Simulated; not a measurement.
A run of the program is set up as follows.

The input input:

```
crystal:
  lattice:
    - [3.70187033, 0.0, 0.0]
    - [-1.85093516, 3.20591375, 0.0]
    - [0.0, 0.0, 3.61284203]
  atoms:
    - { symbol: Pt, position: [0.0, 0.0, 0.0] }
    - { symbol: Se, position: [0.6666666667, 0.3333333333, 0.5] }
hamiltonian:
  xc:
    exchange: hjs_pbesol
    correlation: pbesol
    exx: { coeff: 0.25, omega: 0.207 }
  pseudopotentials: { kind: paw }
kpoints:
  mp_grid: { grid: [4, 4, 4] }
scf:
  occupations: { method: fermi_dirac, width: 0.05 }
output:
  forces: true
  stress: true
  eigenvalues: true
relax:
  f_tol: 0.01
  max_steps: 40
  cell: { stress_tol: 0.05 }
```

(1) What does it give for the relaxed volume?

(2) Estimate the band gap on the k mesh.

(3) Estimate the space group after relaxing (to 0.05 Å).

Answers

(1) 18.15 Å³/atom.

(2) none (metal or under the smearing width).

(3) P-6m2 (No. 187).

Caveat: the k mesh is coarse (spacing up to 0.49 Å⁻¹), so the values aren't converged, least of all with exact exchange; the volume moved by over 15 %; the PAW data sets come from PBE, with cores solved anew for the run's functional, which leaves a small shift of forces and pressure.

Cost: the HSEsol cell relaxation behind this (2 atoms in its input) needed 36 s on one NVIDIA H100 GPU, with 2 threads of AMD EPYC 7R13 (Zen 3). The host was shared with other jobs. The program was a development build.
